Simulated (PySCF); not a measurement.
# NbSBr₃: NMR shieldings

Aim: compute the NMR shieldings of NbSBr₃ (`[S]=[Nb]([Br])([Br])[Br]`).

Computed with PySCF 2.14.0 and routines of our own; the level stands in each step. Atoms count from 0.

## (1) The system as given

5 atoms, charge 0, multiplicity 1; geometry from: GFN2-xTB.

## (2) Relaxing the molecule at PBE0-D3(BJ)/def2-SVP

What the job is given:

```
{"job": {"xc": "PBE0", "basis": "def2-SVP", "d3": "d3bj", "grid": 1, "maxiter": 30, "shake": 0.03, "kind": "geom"}, "charge": 0, "multiplicity": 1}
Nb     0.059440    -0.075880    -0.013630
S     -0.004950    -0.027550     2.167050
Br     2.235430     0.002440    -0.752760
Br    -1.058260     2.001430    -0.708630
Br    -1.156810    -2.010920    -0.754150
```

On the command line:

```sh
> OMP_NUM_THREADS=1 python heavy_run.py task.json out
```

One launch serves the whole session: the jobs run in the order shown.

The log of the run:

```text
step   0  E = -8175.78701152  max force = 0.046347
step   1  E = -8175.79397760  max force = 0.013698
step   2  E = -8175.79442296  max force = 0.003008
step   3  E = -8175.79445157  max force = 0.001254
step   4  E = -8175.79444917  max force = 0.000844
step   5  E = -8175.79445194  max force = 0.000522
step   6  E = -8175.79445324  max force = 0.000532
step   7  E = -8175.79445499  max force = 0.000541
step   8  E = -8175.79445674  max force = 0.000555
step   9  E = -8175.79445853  max force = 0.000573
step  10  E = -8175.79446037  max force = 0.000594
step  11  E = -8175.79446228  max force = 0.000616
step  12  E = -8175.79446424  max force = 0.000638
step  13  E = -8175.79446626  max force = 0.000661
step  14  E = -8175.79446834  max force = 0.000684
step  15  E = -8175.79447047  max force = 0.000707
step  16  E = -8175.79447265  max force = 0.000730
step  17  E = -8175.79447488  max force = 0.000753
step  18  E = -8175.79447715  max force = 0.000776
step  19  E = -8175.79447811  max force = 0.000784
step  20  E = -8175.79447852  max force = 0.000788
step  21  E = -8175.79447879  max force = 0.000790
step  22  E = -8175.79447906  max force = 0.000793
step  23  E = -8175.79447934  max force = 0.000795
step  24  E = -8175.79447962  max force = 0.000798
step  25  E = -8175.79447990  max force = 0.000800
step  26  E = -8175.79448018  max force = 0.000803
step  27  E = -8175.79448046  max force = 0.000805
step  28  E = -8175.79448075  max force = 0.000808
step  29  E = -8175.79448103  max force = 0.000810
step  30  E = -8175.79448133  max force = 0.000813
optimisation not converged
```

It took 7.4 min on 1 thread of Intel Xeon Platinum 8488C, shared host; peak memory 0.74 GiB.

Relaxation path:

| step | energy from step 0 (eV) | largest force component (eV/Å) |
| --- | --- | --- |
| 0 | 0.0000 | 2.3833 |
| 1 | -0.1896 | 0.7044 |
| 2 | -0.2017 | 0.1547 |
| 3 | -0.2025 | 0.0645 |
| 4 | -0.2024 | 0.0434 |
| 5 | -0.2025 | 0.0268 |
| 6 | -0.2025 | 0.0274 |
| 7 | -0.2025 | 0.0278 |
| 8 | -0.2026 | 0.0285 |
| 9 | -0.2026 | 0.0295 |
| 10 | -0.2027 | 0.0305 |
| 11 | -0.2027 | 0.0317 |
| 12 | -0.2028 | 0.0328 |
| 13 | -0.2029 | 0.0340 |
| 14 | -0.2029 | 0.0352 |
| 15 | -0.2030 | 0.0364 |
| 16 | -0.2030 | 0.0375 |
| 17 | -0.2031 | 0.0387 |
| 18 | -0.2032 | 0.0399 |
| 19 | -0.2032 | 0.0403 |
| 20 | -0.2032 | 0.0405 |
| 21 | -0.2032 | 0.0406 |
| 22 | -0.2032 | 0.0408 |
| 23 | -0.2032 | 0.0409 |
| 24 | -0.2032 | 0.0410 |
| 25 | -0.2032 | 0.0411 |
| 26 | -0.2032 | 0.0413 |
| 27 | -0.2032 | 0.0414 |
| 28 | -0.2032 | 0.0415 |
| 29 | -0.2033 | 0.0417 |
| 30 | -0.2033 | 0.0418 |

Close pairs (by a distance rule), those that changed most:

| bond | before (Å) | after (Å) | change (Å) |
| --- | --- | --- | --- |
| Nb0–Br2 | 2.299 | 2.410 | +0.111 |
| Nb0–S1 | 2.182 | 2.117 | -0.065 |
| Nb0–Br3 | 2.459 | 2.419 | -0.040 |
| Nb0–Br4 | 2.403 | 2.420 | +0.017 |

The final coordinates are the input of the step that follows.

The optimisation stopped before it met its thresholds, so this geometry is not quite a stationary point, and what follows inherits that.

| at the end point | value |
| --- | --- |
| rotational constants (GHz, main isotopes) | 0.592, 0.574, 0.404 |
| dipole moment (D) | 0.78 |

## (3) NMR shieldings: PBE0/pcSseg-1 Br:us-x2c-TZVPall-2c Nb:us-x2c-TZVPall-2c, spin–orbit

What the job is given:

```
{"job": {"kind": "hnmr", "xc": "PBE0", "basis": {"default": "pcSseg-1", "Br": "us-x2c-TZVPall-2c", "Nb": "us-x2c-TZVPall-2c"}, "rel": "so"}, "charge": 0, "multiplicity": 1}
Nb     0.001184    -0.022427     0.012479
S      0.060880    -0.085010     2.128003
Br     2.277876    -0.034575    -0.778434
Br    -1.111957     2.024935    -0.637475
Br    -1.153132    -1.993402    -0.786693
```

With the program's defaults for keys left out, this is: PBE0/pcSseg-1 Br:us-x2c-TZVPall-2c Nb:us-x2c-TZVPall-2c GIAO NMR shielding, X2C with spin-orbit coupling, screened-nuclear two-electron part, Gaussian nuclei, gas phase.

The log of the run:

```text
spin-free SCF
coarse grid: 36488 points
cycle   1  E = -12036.3588475172  dE =  1.708e-01  |g| = 4.859e-01  |ddm| = 1.750e+01
cycle   2  E = -12036.3334917761  dE =  2.536e-02  |g| = 4.737e-01  |ddm| = 8.281e-01
cycle   3  E = -12036.3721031745  dE = -3.861e-02  |g| = 2.616e-01  |ddm| = 6.244e-01
cycle   4  E = -12036.3839712477  dE = -1.187e-02  |g| = 1.634e-01  |ddm| = 2.553e-01
cycle   5  E = -12036.3890477544  dE = -5.077e-03  |g| = 5.379e-02  |ddm| = 1.449e-01
cycle   6  E = -12036.3899180824  dE = -8.703e-04  |g| = 1.040e-02  |ddm| = 5.955e-02
cycle   7  E = -12036.3899406097  dE = -2.253e-05  |g| = 1.053e-03  |ddm| = 8.967e-03
cycle   8  E = -12036.3899408913  dE = -2.816e-07  |g| = 4.380e-04  |ddm| = 1.174e-03
final grid: 65376 points
cycle   9  E = -12036.3895391669  dE = -5.980e-08  |g| = 1.261e-03  |ddm| = 2.541e-03
cycle  10  E = -12036.3895343000  dE =  4.867e-06  |g| = 4.741e-03  |ddm| = 3.830e-03
cycle  11  E = -12036.3895394989  dE = -5.199e-06  |g| = 2.559e-04  |ddm| = 3.174e-03
cycle  12  E = -12036.3895395086  dE = -9.717e-09  |g| = 6.955e-05  |ddm| = 2.384e-04
converged SCF energy = -12036.3895395086
two-component SCF
cycle   1  E = -12036.0065792954  dE = -1.204e+04  |FDS-SDF| = 2.485e+01
cycle   2  E = -12036.8398374338  dE = -8.333e-01  |FDS-SDF| = 2.309e-01
cycle   3  E = -12036.8404405316  dE = -6.031e-04  |FDS-SDF| = 8.225e-03
cycle   4  E = -12036.8404923547  dE = -5.182e-05  |FDS-SDF| = 5.844e-03
cycle   5  E = -12036.8404973261  dE = -4.971e-06  |FDS-SDF| = 6.038e-03
cycle   6  E = -12036.8405086975  dE = -1.137e-05  |FDS-SDF| = 2.348e-03
cycle   7  E = -12036.8405113834  dE = -2.686e-06  |FDS-SDF| = 3.909e-04
cycle   8  E = -12036.8405114803  dE = -9.691e-08  |FDS-SDF| = 2.057e-04
cycle   9  E = -12036.8405115004  dE = -2.006e-08  |FDS-SDF| = 6.681e-05
converged, E = -12036.8405115004

Field gradients (au) and densities at the nuclei (bohr^-3)
atom        Vxx        Vyy        Vzz        centre      nuclear mean
  0 Nb     0.2076     0.3474    -0.5550      74549.022      74375.366
  1 S      0.2920     0.3139    -0.6058       2352.667       2352.629
  2 Br    -0.2918    -1.6674     1.9592      39258.058      39229.588
  3 Br    -0.2957    -1.6667     1.9624      39258.049      39229.580
  4 Br    -0.3120    -1.6482     1.9602      39258.050      39229.580
without picture change
  0 Nb                          -0.4875                    131315.407
  2 Br                           2.0218                     60005.346
  3 Br                           2.0251                     60005.334
  4 Br                           2.0229                     60005.334

Core orbital energies (eV)
atom   shell        mean    spread
  0 Nb 1s       -18861.254   0.000
  0 Nb 2s        -2660.959   0.000
  0 Nb 3s         -455.776   0.000
  0 Nb 4s          -66.197   0.000
  0 Nb 2p1/2     -2440.074   0.000
  0 Nb 2p3/2     -2344.475   0.025
  0 Nb 3p1/2      -372.290   0.000
  0 Nb 3p3/2      -356.576   0.053
  0 Nb 4p1/2       -42.421   0.000
  0 Nb 4p3/2       -40.256   0.021
  0 Nb 3d3/2      -209.301   0.039
  0 Nb 3d5/2      -206.443   0.049
  1 S  1s        -2430.679   0.000
  1 S  2s         -219.586   0.000
  1 S  3s          -20.293   0.000
  1 S  2p1/2      -163.050   0.000
  1 S  2p3/2      -161.801   0.004
  2 Br 1s       -13366.531   0.000
  2 Br 2s        -1755.677   0.000
  2 Br 3s         -247.853   0.000
  2 Br 4s          -22.920   0.000
  2 Br 2p1/2     -1579.240   0.000
  2 Br 2p3/2     -1531.991   0.017
  2 Br 3p1/2      -186.127   0.000
  2 Br 3p3/2      -179.203   0.058
  2 Br 3d3/2       -72.172   0.070
  2 Br 3d5/2       -71.117   0.093
  3 Br 1s       -13366.505   0.000
  3 Br 2s        -1755.650   0.000
  3 Br 3s         -247.825   0.000
  3 Br 4s          -22.879   0.000
  3 Br 2p1/2     -1579.213   0.000
  3 Br 2p3/2     -1531.964   0.017
  3 Br 3p1/2      -186.099   0.000
  3 Br 3p3/2      -179.175   0.057
  3 Br 3d3/2       -72.144   0.070
  3 Br 3d5/2       -71.089   0.093
  4 Br 1s       -13366.504   0.000
  4 Br 2s        -1755.650   0.000
  4 Br 3s         -247.824   0.000
  4 Br 4s          -22.877   0.000
  4 Br 2p1/2     -1579.212   0.000
  4 Br 2p3/2     -1531.964   0.017
  4 Br 3p1/2      -186.098   0.000
  4 Br 3p3/2      -179.174   0.057
  4 Br 3d3/2       -72.143   0.069
  4 Br 3d5/2       -71.088   0.092

vertical triplet (scalar unrestricted SCF): 2.794 eV

Shielding tensors (ppm)
atom      isotropic    diamagn.    paramagn.     s11        s22        s33       span
  0 Nb    -1224.91     3655.87    -4880.77   -1423.12   -1384.09    -867.51     555.61
  1 S      -990.64     1037.01    -2027.65   -1725.09   -1695.66     448.83    2173.92
  2 Br     1661.33     2988.14    -1326.82     365.82    2080.27    2537.89    2172.07
  3 Br     1671.79     2988.14    -1316.35     376.65    2083.24    2555.50    2178.85
  4 Br     1672.76     2988.13    -1315.36     390.45    2068.43    2559.41    2168.96
```

Run time: 14 min. Hardware: 1 thread of Intel Xeon Platinum 8488C, shared host; peak memory 2.4 GiB.

Key values:

| quantity | value |
| --- | --- |
| energy from spin-orbit coupling | -0.4510 Eh |

Orbitals, density, ELF and potential are computed afterwards from the orbital file.

Frontier orbitals at PBE0/us-x2c-TZVPall-2c+pcSseg-1, with the share of their density that lies nearest to each atom:

| orbital | energy (eV) | lies on |
| --- | --- | --- |
| HOMO | -8.23 | S1 51 %; Br3 28 %; Br2 8 % |
| LUMO | -3.50 | Nb0 64 %; Br2 12 %; Br3, Br4 about 8 % each |

ELF in a plane through or near 3 of the atoms.

Ten even steps from '0' (0.00) to '9' (0.82):
```
0000000000000000000000000000
0000000000000000000000000000
0000000000000000000000000000
0000000000000000122221000000
0000013443100003678886410000
0001267887530016899999841000
0014799999973028964539973100
0036995434984017947967974100
0037983783862223784359973100
0036897236843883369999842000
0013689998313773113444310000
0001256653101232211000000000
0000000000268889996200000000
0000000001799432598620000000
0000000003899487289740000000
0000000003799532798630000000
0000000001468999985310000000
0000000000124676641000000000
0000000000000000000000000000
0000000000000000000000000000
```
The map spans 9.4 Å across and 9.7 Å up, centred on the molecule. Atoms in the plane (x, y in Å): Br2 (0.3, -2.3), Br3 (-2.1, 0.9), Br4 (1.9, 1.4).

On the surface of density 0.002 e/bohr³ the electrostatic potential runs from -0.10 V near S1 to 1.18 V near Nb0.

## (4) NMR shieldings: PBE0/pcSseg-1 Br:us-x2c-TZVPall-2c Nb:us-x2c-TZVPall-2c, spin-free

What the job is given:

```
{"job": {"kind": "hnmr", "xc": "PBE0", "basis": {"default": "pcSseg-1", "Br": "us-x2c-TZVPall-2c", "Nb": "us-x2c-TZVPall-2c"}, "rel": "sf"}, "charge": 0, "multiplicity": 1}
Nb     0.001184    -0.022427     0.012479
S      0.060880    -0.085010     2.128003
Br     2.277876    -0.034575    -0.778434
Br    -1.111957     2.024935    -0.637475
Br    -1.153132    -1.993402    -0.786693
```

Level: PBE0/pcSseg-1 Br:us-x2c-TZVPall-2c Nb:us-x2c-TZVPall-2c GIAO NMR shielding, spin-free X2C, Gaussian nuclei, gas phase.

The log of the run:

```text
spin-free SCF
coarse grid: 36488 points
cycle   1  E = -12036.3588475172  dE =  1.708e-01  |g| = 4.859e-01  |ddm| = 1.750e+01
cycle   2  E = -12036.3334917761  dE =  2.536e-02  |g| = 4.737e-01  |ddm| = 8.281e-01
cycle   3  E = -12036.3721031745  dE = -3.861e-02  |g| = 2.616e-01  |ddm| = 6.244e-01
cycle   4  E = -12036.3839712477  dE = -1.187e-02  |g| = 1.634e-01  |ddm| = 2.553e-01
cycle   5  E = -12036.3890477544  dE = -5.077e-03  |g| = 5.379e-02  |ddm| = 1.449e-01
cycle   6  E = -12036.3899180824  dE = -8.703e-04  |g| = 1.040e-02  |ddm| = 5.955e-02
cycle   7  E = -12036.3899406097  dE = -2.253e-05  |g| = 1.053e-03  |ddm| = 8.967e-03
cycle   8  E = -12036.3899408913  dE = -2.816e-07  |g| = 4.380e-04  |ddm| = 1.174e-03
final grid: 65376 points
cycle   9  E = -12036.3895391669  dE = -5.980e-08  |g| = 1.261e-03  |ddm| = 2.541e-03
cycle  10  E = -12036.3895343000  dE =  4.867e-06  |g| = 4.741e-03  |ddm| = 3.830e-03
cycle  11  E = -12036.3895394989  dE = -5.199e-06  |g| = 2.559e-04  |ddm| = 3.174e-03
cycle  12  E = -12036.3895395086  dE = -9.717e-09  |g| = 6.955e-05  |ddm| = 2.384e-04
converged SCF energy = -12036.3895395086
check of the scalar solution
cycle   1  E = -12036.3895395086  dE = -1.204e+04  |FDS-SDF| = 2.496e+00
cycle   2  E = -12036.3899973020  dE = -4.578e-04  |FDS-SDF| = 2.153e-03
cycle   3  E = -12036.3899973023  dE = -3.256e-10  |FDS-SDF| = 7.529e-05
converged, E = -12036.3899973023

Field gradients (au) and densities at the nuclei (bohr^-3)
atom        Vxx        Vyy        Vzz        centre      nuclear mean
  0 Nb     0.2091     0.3490    -0.5580      74529.694      74356.039
  1 S      0.2928     0.3148    -0.6076       2352.678       2352.640
  2 Br    -0.2911    -1.6695     1.9606      39255.394      39226.924
  3 Br    -0.2950    -1.6688     1.9638      39255.385      39226.916
  4 Br    -0.3114    -1.6502     1.9616      39255.386      39226.916
without picture change
  0 Nb                          -0.4916                    131317.653
  2 Br                           2.0245                     60005.885
  3 Br                           2.0278                     60005.872
  4 Br                           2.0256                     60005.873

Core orbital energies (eV)
atom   shell        mean    spread
  0 Nb 1s       -18861.779   0.000
  0 Nb 2s        -2661.072   0.000
  0 Nb 3s         -455.811   0.000
  0 Nb 4s          -66.214   0.000
  0 Nb 2p        -2375.618   0.039
  0 Nb 3p         -361.708   0.081
  0 Nb 4p          -40.972   0.050
  0 Nb 3d         -207.607   0.055
  1 S  1s        -2430.686   0.000
  1 S  2s         -219.593   0.000
  1 S  3s          -20.300   0.000
  1 S  2p         -162.223   0.005
  2 Br 1s       -13366.730   0.000
  2 Br 2s        -1755.714   0.000
  2 Br 3s         -247.860   0.000
  2 Br 4s          -22.921   0.000
  2 Br 2p        -1547.489   0.029
  2 Br 3p         -181.473   0.098
  2 Br 3d          -71.541   0.106
  3 Br 1s       -13366.705   0.000
  3 Br 2s        -1755.688   0.000
  3 Br 3s         -247.833   0.000
  3 Br 4s          -22.880   0.000
  3 Br 2p        -1547.463   0.029
  3 Br 3p         -181.445   0.097
  3 Br 3d          -71.514   0.103
  4 Br 1s       -13366.704   0.000
  4 Br 2s        -1755.686   0.000
  4 Br 3s         -247.831   0.000
  4 Br 4s          -22.878   0.000
  4 Br 2p        -1547.462   0.028
  4 Br 3p         -181.444   0.096
  4 Br 3d          -71.513   0.102

Shielding tensors (ppm)
atom      isotropic    diamagn.    paramagn.     s11        s22        s33       span
  0 Nb    -1565.12     3888.36    -5453.48   -1790.34   -1749.04   -1155.98     634.36
  1 S      -983.61     1051.86    -2035.47   -1711.53   -1681.42     442.11    2153.64
  2 Br     1304.94     3137.28    -1832.34     -81.79    1745.12    2251.49    2333.28
  3 Br     1315.45     3137.28    -1821.83     -70.74    1748.11    2268.97    2339.71
  4 Br     1316.66     3137.26    -1820.61     -55.75    1732.86    2272.85    2328.60
```

Wall time 3.1 min (1 thread of Intel Xeon Platinum 8488C, shared host); peak memory 1.8 GiB.

## (5) Shieldings side by side

| run | Br2 | Br3 | Br4 | Nb0 | S1 | time |
| --- | --- | --- | --- | --- | --- | --- |
| step 3, PBE0/pcSseg-1 Br:us-x2c-TZVPall-2c Nb:us-x2c-TZVPall-2c, spin–orbit | 1661.3 | 1671.8 | 1672.8 | -1224.9 | -990.6 | 14 min |
| step 4, PBE0/pcSseg-1 Br:us-x2c-TZVPall-2c Nb:us-x2c-TZVPall-2c, spin-free | 1304.9 | 1315.4 | 1316.7 | -1565.1 | -983.6 | 3.1 min |

## (6) Summary of results

| quantity | value |
| --- | --- |
| rotational constants (main isotopes) | 0.59, 0.57, 0.40 GHz |
| energy from spin-orbit coupling (step 3, PBE0/pcSseg-1 Br:us-x2c-TZVPall-2c Nb:us-x2c-TZVPall-2c, spin–orbit) | -0.4510 Eh |
| shieldings (step 3, PBE0/pcSseg-1 Br:us-x2c-TZVPall-2c Nb:us-x2c-TZVPall-2c, spin–orbit) | Nb0 -1224.9, S1 -990.6, Br2 1661.3, Br3 1671.8, Br4 1672.8 ppm |
| potential on the surface of density 0.002 e/bohr³, 1st and 99th percentile | -0.10 V and 1.18 V |
| shieldings (step 4, PBE0/pcSseg-1 Br:us-x2c-TZVPall-2c Nb:us-x2c-TZVPall-2c, spin-free) | Nb0 -1565.1, S1 -983.6, Br2 1304.9, Br3 1315.4, Br4 1316.7 ppm |

In words: The start of the PBE0/def2-SVP relaxation was shaken at random by about 0.03 Å, so part of the energy gained, and of the first lengths quoted, undoes that. Relaxing lowered the energy by 0.203 eV in 30 steps; the close pair that moved most is Nb0–Br2, from 2.299 to 2.410 Å. A contracted two-component basis is stiff near heavy nuclei, so the absolute shieldings of the heavy atoms from it are rough. By nearest atom (PBE0/us-x2c-TZVPall-2c+pcSseg-1), the HOMO sits on S1 51 %; Br3 28 % and the LUMO on Nb0 64 %; Br2 12 %. Br2 (with its equivalent atoms) moves most between the runs, by 356 ppm; the labels say what changes from run to run.
